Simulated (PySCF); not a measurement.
# CAM-B3LYP/cc-pVDZ run of AlH2SCl3 (SMILES [SH2]->[Al]([Cl])([Cl])[Cl])

What is the vertical ionisation energy of AlH2SCl3 at CAM-B3LYP/cc-pVDZ? Input form: a Python script.

The calculation is run with PySCF 2.14.0.

## (1) The system as given

AlH2SCl3: 7 atoms, total charge 0, spin state singlet. As SMILES, `[SH2]->[Al]([Cl])([Cl])[Cl]`. The shape comes from GFN2-xTB, which is rough for such elements, and wasn't checked as a minimum.

Bond lengths: Al1–Cl5 2.041 Å, Al1–Cl6 2.054 Å, Al1–Cl7 2.042 Å, S2–H3 1.331 Å, S2–H4 1.331 Å. Angles: Cl5–Al1–Cl6 117.9°, Cl5–Al1–Cl7 121.3°, Cl6–Al1–Cl7 117.9°, H3–S2–H4 92.7°.

## (2) A single-point energy at CAM-B3LYP/cc-pVDZ

job.py

```python
from pyscf import gto, dft

molecule = gto.M(
    atom='''
Al   0.139040  -0.238380  -1.093280
S    0.141810  -0.238100   1.643640
H    0.507200   1.041680   1.673850
H   -1.153690   0.066420   1.668570
Cl   2.166320  -0.190010  -1.327060
Cl  -0.888460   1.533050  -1.249200
Cl  -0.912220  -1.974660  -1.316520
''',
    verbose=3,
    basis='cc-pvdz',
    max_memory=1860,
)

mf = dft.RKS(molecule, xc='cam-b3lyp')
mf.conv_tol = 1e-10
mf.grids.level = 5
mf.kernel()
if not mf.converged:
    mf = mf.newton().run(mf.mo_coeff, mf.mo_occ)

e_tot = mf.e_tot
print('E(%s) = %.9f' % ('CAM-B3LYP', e_tot))
```

The run is started by

```bash
$ OMP_NUM_THREADS=1 python job.py
```

What it wrote:

```text
converged SCF energy = -2022.70421927659
E(CAM-B3LYP) = -2022.704219277
```

It took 50 s on 1 thread of Arm Neoverse V1, shared host; peak memory 0.54 GiB.

## (3) The doublet cation at the same level

mol.xyz

```xyz
7

Al     0.139040    -0.238380    -1.093280
S      0.141810    -0.238100     1.643640
H      0.507200     1.041680     1.673850
H     -1.153690     0.066420     1.668570
Cl     2.166320    -0.190010    -1.327060
Cl    -0.888460     1.533050    -1.249200
Cl    -0.912220    -1.974660    -1.316520
```

run.py

```python
from pyscf import gto, dft

mol = gto.Mole()
mol.atom = 'mol.xyz'
mol.spin = 1
mol.basis = 'cc-pvdz'
mol.max_memory = 1860
mol.charge = 1
mol.verbose = 3
mol.build()

mf = dft.UKS(mol)
mf.xc = 'cam-b3lyp'
mf.conv_tol = 1e-10
mf.grids.level = 5
mf.kernel()
if not mf.converged:
    mf = mf.newton().run(mf.mo_coeff, mf.mo_occ)

e_final = mf.e_tot
print(f'total energy: {e_final:.8f} hartree')
```

The run is started by

```bash
$ OMP_NUM_THREADS=1 python run.py
```

What it wrote:

```text
WARN: HOMO -0.33585160750118 >= LUMO -0.335851607501179

WARN: HOMO -0.50709168226352 >= LUMO -0.506121297471404

converged SCF energy = -2022.29792733978  <S^2> = 0.75868873  2S+1 = 2.0086699
total energy: -2022.29792734 hartree
```

Wall time 2.5 min (1 thread of Arm Neoverse V1, shared host); peak memory 0.56 GiB.

## (4) Outcome

Level: CAM-B3LYP/cc-pVDZ.

| quantity | value |
| --- | --- |
| singlet AlH2SCl3: total energy | -2022.70422 Eh |
| singlet AlH2SCl3: dipole moment | 3.50 D |
| singlet AlH2SCl3: HOMO energy | -10.11 eV |
| singlet AlH2SCl3: LUMO energy | 1.02 eV |
| singlet AlH2SCl3: HOMO–LUMO gap | 11.13 eV |
| doublet cation: total energy | -2022.29793 Eh |
| doublet cation: HOMO energy (highest over α and β) | -15.00 eV |
| doublet cation: LUMO energy (lowest over α and β) | -11.98 eV |
| doublet cation: ⟨S²⟩ | 0.759 |
| vertical ionisation energy (to the doublet cation) | 11.056 eV |

What this shows: The vertical ionisation energy comes to 11.06 eV (1067 kJ/mol). −ε(HOMO) before ionisation, 10.11 eV, is 0.94 eV below this ionisation energy. Mulliken charges (singlet AlH2SCl3) run from -0.21 on Cl6 to +0.37 on Al1.
